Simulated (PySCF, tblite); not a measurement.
# C2H11BrGeSi2: geometry, infrared bands and NMR shifts

Wanted: the infrared bands and NMR shifts of C2H11BrGeSi2 (`C[SiH](C)[GeH2][SiH2]Br`), by calculation.

Computed with tblite 0.8.0 and PySCF 2.14.0, with density-fitted response routines of our own, on a single molecule in the gas phase. Atoms count from 0, in the outputs and in this text.

## 1. The molecule as given

17 atoms, charge 0, multiplicity 1; geometry from: force field or distance geometry start.

Bonds of the start (Å): C0–Si1 1.86, Si1–C2 1.85, Si1–Ge3 2.32, Ge3–Si4 2.30, Si4–Br5 2.26, C0–H6 1.10, C0–H7 1.11, C0–H8 1.11, Si1–H9 1.48, C2–H10 1.11, C2–H11 1.12, C2–H12 1.09, Ge3–H13 1.55, Ge3–H14 1.55, Si4–H15 1.47, Si4–H16 1.47.

## 2. Relaxing the molecule with GFN2-xTB

Job settings and geometry (Å):

```
{"job": {"kind": "relax", "xc": "GFN2-xTB", "basis": "xTB"}, "charge": 0, "multiplicity": 1}
C     -1.415600    -1.418400    -0.511900
Si    -1.156500     0.021600     0.643200
C     -1.269900     1.616500    -0.290200
Ge     0.950300    -0.152600     1.587500
Si     2.531600    -0.254600    -0.080500
Br     2.610500     1.731400    -1.156800
H     -1.338400    -2.365200     0.046900
H     -2.428900    -1.334300    -0.956900
H     -0.653400    -1.392800    -1.312100
H     -2.172000    -0.009100     1.719300
H     -1.060100     2.466800     0.383800
H     -2.309500     1.725000    -0.697600
H     -0.556300     1.615600    -1.120000
H      1.227600     1.067400     2.498300
H      1.019000    -1.451200     2.439100
H      3.846900    -0.546500     0.508100
H      2.167700    -1.307700    -1.037700
```

On the command line:

```
> OMP_NUM_THREADS=1 python probes_run.py task.json out
```

This one command runs all jobs of the session in turn.

Standard output:

```text
step      E/eV     max force
  0    -527.72747    1.330
  1    -527.82411    0.565
  2    -527.87738    0.501
  3    -527.91935    0.546
  4    -527.96917    0.479
  5    -527.99673    0.349
  6    -528.01830    0.447
  7    -528.03568    0.416
  8    -528.04973    0.335
  9    -528.05733    0.231
 10    -528.06160    0.138
 11    -528.06472    0.135
 12    -528.06773    0.179
 13    -528.07044    0.183
 14    -528.07234    0.113
 15    -528.07343    0.070
 16    -528.07413    0.064
 17    -528.07481    0.076
 18    -528.07555    0.080
 19    -528.07635    0.092
 20    -528.07720    0.099
 21    -528.07809    0.099
 22    -528.07893    0.085
 23    -528.07961    0.064
 24    -528.08018    0.068
 25    -528.08084    0.092
 26    -528.08173    0.096
 27    -528.08278    0.089
 28    -528.08371    0.065
 29    -528.08443    0.056
 30    -528.08517    0.088
 31    -528.08610    0.106
 32    -528.08715    0.096
 33    -528.08807    0.064
 34    -528.08887    0.058
 35    -528.08976    0.096
 36    -528.09098    0.140
 37    -528.09235    0.136
 38    -528.09336    0.079
 39    -528.09391    0.057
 40    -528.09424    0.041
 41    -528.09460    0.059
 42    -528.09503    0.061
 43    -528.09546    0.076
 44    -528.09584    0.065
 45    -528.09619    0.049
 46    -528.09664    0.072
 47    -528.09745    0.108
 48    -528.09886    0.149
 49    -528.10085    0.172
 50    -528.10275    0.126
 51    -528.10398    0.086
 52    -528.10465    0.060
 53    -528.10510    0.047
 54    -528.10551    0.039
 55    -528.10580    0.027
 56    -528.10598    0.064
 57    -528.10621    0.037
 58    -528.10648    0.040
 59    -528.10693    0.032
 60    -528.10704    0.026
 61    -528.10717    0.019
 62    -528.10725    0.023
 63    -528.10742    0.033
 64    -528.10761    0.039
 65    -528.10784    0.036
 66    -528.10803    0.030
 67    -528.10820    0.029
 68    -528.10838    0.034
 69    -528.10861    0.034
 70    -528.10888    0.040
 71    -528.10920    0.044
 72    -528.10960    0.055
 73    -528.11015    0.062
 74    -528.11092    0.068
 75    -528.11184    0.074
 76    -528.11257    0.082
 77    -528.11288    0.068
 78    -528.11344    0.052
 79    -528.11373    0.045
 80    -528.11410    0.046
 81    -528.11473    0.057
 82    -528.11565    0.068
 83    -528.11677    0.067
 84    -528.11760    0.054
 85    -528.11184    0.260
 86    -528.11809    0.049
 87    -528.11830    0.038
 88    -528.11871    0.042
 89    -528.11888    0.039
 90    -528.11928    0.038
 91    -528.11957    0.045
 92    -528.11995    0.052
 93    -528.12043    0.053
 94    -528.12091    0.073
 95    -528.12131    0.067
 96    -528.12155    0.032
 97    -528.12170    0.032
 98    -528.12187    0.034
 99    -528.12217    0.063
100    -528.12256    0.080
101    -528.12329    0.087
102    -528.12432    0.057
103    -528.12487    0.036
104    -528.12495    0.068
105    -528.12525    0.042
106    -528.12570    0.040
107    -528.12646    0.040
108    -528.12714    0.041
109    -528.12743    0.041
110    -528.12767    0.031
111    -528.12782    0.026
112    -528.12801    0.036
113    -528.12814    0.033
114    -528.12826    0.029
115    -528.12838    0.030
116    -528.12855    0.031
117    -528.12879    0.044
118    -528.12914    0.049
119    -528.12945    0.039
120    -528.12968    0.043
121    -528.12979    0.030
122    -528.12995    0.032
123    -528.13016    0.036
124    -528.13042    0.056
125    -528.13073    0.038
126    -528.13099    0.042
127    -528.13117    0.025
128    -528.13132    0.025
129    -528.13146    0.029
130    -528.13161    0.030
131    -528.13174    0.024
132    -528.13184    0.020
133    -528.13189    0.020
134    -528.13195    0.020
135    -528.13202    0.020
136    -528.13210    0.019
137    -528.13218    0.016
138    -528.13225    0.017
139    -528.13231    0.016
140    -528.13235    0.016
141    -528.13240    0.012
142    -528.13244    0.011
143    -528.13248    0.010
144    -528.13251    0.011
145    -528.13255    0.011
146    -528.13257    0.009
```

The steps of the relaxation: (not every step is listed)

| step | energy from step 0 (eV) | largest force (eV/Å) |
| --- | --- | --- |
| 0 | 0.0000 | 1.3305 |
| 1 | -0.0966 | 0.5647 |
| 2 | -0.1499 | 0.5014 |
| 3 | -0.1919 | 0.5459 |
| 4 | -0.2417 | 0.4795 |
| 5 | -0.2693 | 0.3491 |
| 6 | -0.2908 | 0.4472 |
| 7 | -0.3082 | 0.4162 |
| 8 | -0.3223 | 0.3348 |
| 21 | -0.3506 | 0.0989 |
| 34 | -0.3614 | 0.0581 |
| 47 | -0.3700 | 0.1078 |
| 60 | -0.3796 | 0.0261 |
| 73 | -0.3827 | 0.0621 |
| 86 | -0.3906 | 0.0485 |
| 99 | -0.3947 | 0.0631 |
| 112 | -0.4005 | 0.0361 |
| 125 | -0.4033 | 0.0377 |
| 138 | -0.4048 | 0.0175 |
| 141 | -0.4049 | 0.0124 |
| 142 | -0.4050 | 0.0107 |
| 143 | -0.4050 | 0.0105 |
| 144 | -0.4050 | 0.0114 |
| 145 | -0.4051 | 0.0106 |
| 146 | -0.4051 | 0.0094 |

Distances of close pairs at the start and the end, largest changes first:

| bond | before (Å) | after (Å) | change (Å) |
| --- | --- | --- | --- |
| Si1–Ge3 | 2.315 | 2.380 | +0.065 |
| Si1–C2 | 1.851 | 1.899 | +0.047 |
| Ge3–Si4 | 2.301 | 2.341 | +0.040 |
| C2–H11 | 1.122 | 1.086 | -0.036 |
| Ge3–H14 | 1.554 | 1.518 | -0.036 |
| C0–Si1 | 1.864 | 1.899 | +0.035 |
| Ge3–H13 | 1.548 | 1.518 | -0.029 |
| Si4–Br5 | 2.260 | 2.236 | -0.024 |

The final coordinates are the input of the step that follows.

## 3. Harmonic vibrations with GFN2-xTB

Job settings and geometry (Å):

```
{"job": {"kind": "ir", "xc": "GFN2-xTB", "basis": "xTB"}, "charge": 0, "multiplicity": 1}
C     -1.614116    -1.300305    -0.656134
Si    -1.268000     0.043384     0.640965
C     -1.329048     1.765779    -0.155615
Ge     0.928025    -0.310536     1.487555
Si     2.825543    -0.260354     0.117987
Br     2.095441     0.197745    -1.945043
H     -1.429601    -2.293152    -0.253217
H     -2.644694    -1.268856    -0.995960
H     -0.976981    -1.169407    -1.528079
H     -2.218843    -0.045702     1.762344
H     -1.017059     2.534633     0.546712
H     -2.332610     2.011797    -0.488372
H     -0.673881     1.817245    -1.022349
H      1.268263     0.625440     2.633781
H      1.042460    -1.625554     2.237582
H      3.793973     0.807195     0.354705
H      3.544130    -1.517322    -0.074471
```

Standard output:

```text
mode    cm-1     km/mol
  1       9.6      6.95
  2      28.6      0.33
  3      46.3      2.17
  4      94.7      7.53
  5     107.6      2.26
  6     140.5      0.15
  7     145.0      1.02
  8     154.3      2.11
  9     198.2      1.52
 10     240.8     12.39
 11     305.2      9.57
 12     357.1     18.12
 13     368.2     18.76
 14     427.8      8.21
 15     584.0     61.25
 16     589.1    605.54
 17     595.6      8.61
 18     620.6      5.80
 19     621.3    134.80
 20     690.0    158.02
 21     700.9    307.33
 22     757.7      7.53
 23     792.6    244.60
 24     795.9      0.73
 25     828.1    120.19
 26     831.7    101.51
 27     843.9    255.68
 28     902.0    253.58
 29    1367.0     22.81
 30    1369.6     10.68
 31    1472.0      1.53
 32    1477.0      0.32
 33    1478.2      0.18
 34    1482.4      3.19
 35    1839.1    442.54
 36    1906.5    541.33
 37    2160.5    404.60
 38    2261.1    343.99
 39    2271.9    181.97
 40    3020.2      7.53
 41    3022.9     21.20
 42    3025.1     25.51
 43    3026.6     15.28
 44    3042.3      0.70
 45    3045.7     40.92
```

Which atoms move in the most intense modes:

| cm⁻¹ | km/mol | atoms |
| --- | --- | --- |
| 589 | 605.5 | H9 56 %, H13 16 %, H14 12 % |
| 701 | 307.3 | H16 20 %, H15 20 %, C0 14 %, C2 13 % |
| 844 | 255.7 | H11 21 %, H7 20 % |
| 902 | 253.6 | H14 47 %, H13 47 % |
| 1839 | 442.5 | H13 51 %, H14 48 % |
| 1906 | 541.3 | H14 51 %, H13 48 % |
| 2160 | 404.6 | H9 97 % |
| 2261 | 344.0 | H15 51 %, H16 45 % |

## 4. NMR shieldings: PBE0/pcSseg-1

The job, as its differences from that of step 3:

```diff
@@ -1,2 +1,2 @@
-{"job": {"kind": "ir", "xc": "GFN2-xTB", "basis": "xTB"}, "charge": 0, "multiplicity": 1}
+{"job": {"kind": "nmr", "xc": "PBE0", "basis": "pcSseg-1"}, "charge": 0, "multiplicity": 1}
 C     -1.614116    -1.300305    -0.656134
```

Level: GIAO PBE0/pcSseg-1 NMR shielding, non-relativistic, gas phase.

Standard output:

```text
coarse grid: 65128 points
cycle   1  E = -5311.5252399765  dE = -1.722e+00  |g| = 1.131e+00  |ddm| = 3.851e+00
cycle   2  E = -5311.5021224896  dE =  2.312e-02  |g| = 9.603e-01  |ddm| = 1.059e+00
cycle   3  E = -5311.6089880997  dE = -1.069e-01  |g| = 1.829e-01  |ddm| = 7.561e-01
cycle   4  E = -5311.6140521585  dE = -5.064e-03  |g| = 3.152e-02  |ddm| = 1.676e-01
cycle   5  E = -5311.6141441636  dE = -9.201e-05  |g| = 4.699e-03  |ddm| = 2.700e-02
cycle   6  E = -5311.6141478734  dE = -3.710e-06  |g| = 1.311e-03  |ddm| = 6.905e-03
final grid: 131472 points
cycle   7  E = -5311.6141953211  dE =  4.504e-08  |g| = 1.545e-03  |ddm| = 4.159e-03
cycle   8  E = -5311.6141950893  dE =  2.318e-07  |g| = 1.860e-03  |ddm| = 3.337e-03
cycle   9  E = -5311.6141959067  dE = -8.174e-07  |g| = 8.163e-05  |ddm| = 1.748e-03
cycle  10  E = -5311.6141959079  dE = -1.144e-09  |g| = 1.196e-05  |ddm| = 9.575e-05
cycle  11  E = -5311.6141959079  dE = -3.001e-11  |g| = 2.182e-06  |ddm| = 1.462e-05
converged SCF energy = -5311.6141959079

GIAO shielding tensors (ppm)
atom      isotropic    diamagn.    paramagn.     s11        s22        s33       span
  0 C      188.911     253.853     -64.942    183.708    189.212    193.813     10.105
  1 Si     378.567     880.458    -501.890    348.640    382.360    404.702     56.062
  2 C      188.910     253.727     -64.817    183.982    189.082    193.667      9.685
  3 Ge    1736.503    2760.544   -1024.041   1663.714   1745.015   1800.780    137.065
  4 Si     374.486     878.435    -503.949    320.022    374.724    428.711    108.689
  5 Br    2830.692    3127.200    -296.508   2716.306   2824.128   2951.641    235.335
  6 H       31.353      30.939       0.414     26.433     29.305     38.320     11.887
  7 H       31.261      29.314       1.947     26.292     27.619     39.872     13.580
  8 H       31.013      32.556      -1.542     25.265     30.589     37.186     11.921
  9 H       27.052      29.103      -2.051     23.763     24.445     32.949      9.186
 10 H       31.364      30.743       0.621     26.521     29.145     38.425     11.904
 11 H       31.278      29.301       1.976     26.325     27.680     39.828     13.503
 12 H       30.980      32.512      -1.532     25.074     30.531     37.335     12.261
 13 H       28.499      30.759      -2.260     21.746     22.738     41.013     19.268
 14 H       28.522      30.810      -2.289     21.801     22.750     41.014     19.213
 15 H       26.111      27.235      -1.125     20.848     24.726     32.758     11.910
 16 H       26.110      27.269      -1.159     20.859     24.726     32.746     11.887
```

Wall time 2 min (1 thread of Intel Xeon at 2.50GHz, shared host); peak memory 0.97 GiB.

The references, computed at this level on geometries of the same kind, shield at (ppm): 1H TMS 31.72, 13C TMS 186.9, 29Si TMS 349.2, 73Ge GeMe4 1331, 79Br HBr 2622. Their shielding less the atom's gives the shift. The references are single molecules in the gas phase. Atoms listed in one row are averaged.

| atoms | environment | σ (ppm) | δ (ppm) |
| --- | --- | --- | --- |
| C0, C2 | methyl carbon bonded to Si | 188.9 | -2.0 |
| H15, H16 | hydrogen on a silicon bonded to Br, Ge | 26.11 | 5.61 |
| H9 | hydrogen on a silicon bonded to 2 C, Ge | 27.05 | 4.66 |
| H13, H14 | hydrogen on a germanium bonded to 2 Si | 28.51 | 3.21 |
| H6, H7, H8, H10, H11, H12 | hydrogen on a methyl carbon bonded to Si | 31.21 | 0.51 |
| Si4 | silicon bonded to Br, Ge, 2 H | 374.5 | -25.3 |
| Si1 | silicon bonded to 2 C, Ge, H | 378.6 | -29.4 |
| Ge3 | germanium bonded to 2 Si, 2 H | 1737 | -406 |
| Br5 | bromine bonded to Si | 2831 | -209 |

The run also stored atomic charges by several schemes (e):

| atoms | Mulliken | IAO | Hirshfeld | ESP fit |
| --- | --- | --- | --- | --- |
| C0, C2 | -0.62 | -0.71 | -0.21 | -0.67 |
| Si1 | 0.69 | 0.70 | 0.31 | 0.68 |
| Ge3 | -0.50 | 0.01 | 0.12 | -0.11 |
| Si4 | 0.66 | 0.47 | 0.24 | 0.36 |
| Br5 | -0.40 | -0.29 | -0.12 | -0.23 |

Mayer bond orders: C0–Si1 0.96, Si1–C2 0.97, Si1–Ge3 0.86, Ge3–Si4 0.88, Si4–Br5 0.87.

## 5. Outcome

| quantity | value |
| --- | --- |
| strongest single infrared mode (GFN2-xTB) | 589 cm⁻¹, 606 km/mol |
| zero-point energy (GFN2-xTB) | 71.5 kcal/mol |
| 13C shifts against TMS (PBE0/pcSseg-1, means over atoms taken as alike) | -2.0 ppm |
| 1H shifts against TMS (PBE0/pcSseg-1, means over atoms taken as alike) | 5.61, 4.66, 3.21, 0.51 ppm |
| 29Si shifts against TMS (PBE0/pcSseg-1) | -25.3, -29.4 ppm |
| 73Ge shifts against GeMe4 (PBE0/pcSseg-1) | -406 ppm |
| 79Br shifts against HBr (PBE0/pcSseg-1) | -209 ppm |

In words: Over 146 steps the energy fell by 0.405 eV; of the close pairs, Si1–Ge3 changed most, 2.315 to 2.380 Å. All 45 modes are real, so the xTB geometry is a minimum. The strongest single mode, at 589 cm⁻¹, moves mainly H9. Unscaled tight-binding wavenumbers are off by several per cent, some by more. Its intensities can rank the bands wrongly. At PBE0/pcSseg-1: The largest span, 235 ppm, is at Br5, where the paramagnetic term is -297 ppm. Spin-orbit coupling is left out, which matters for shieldings and couplings at and beside the heavy atoms.
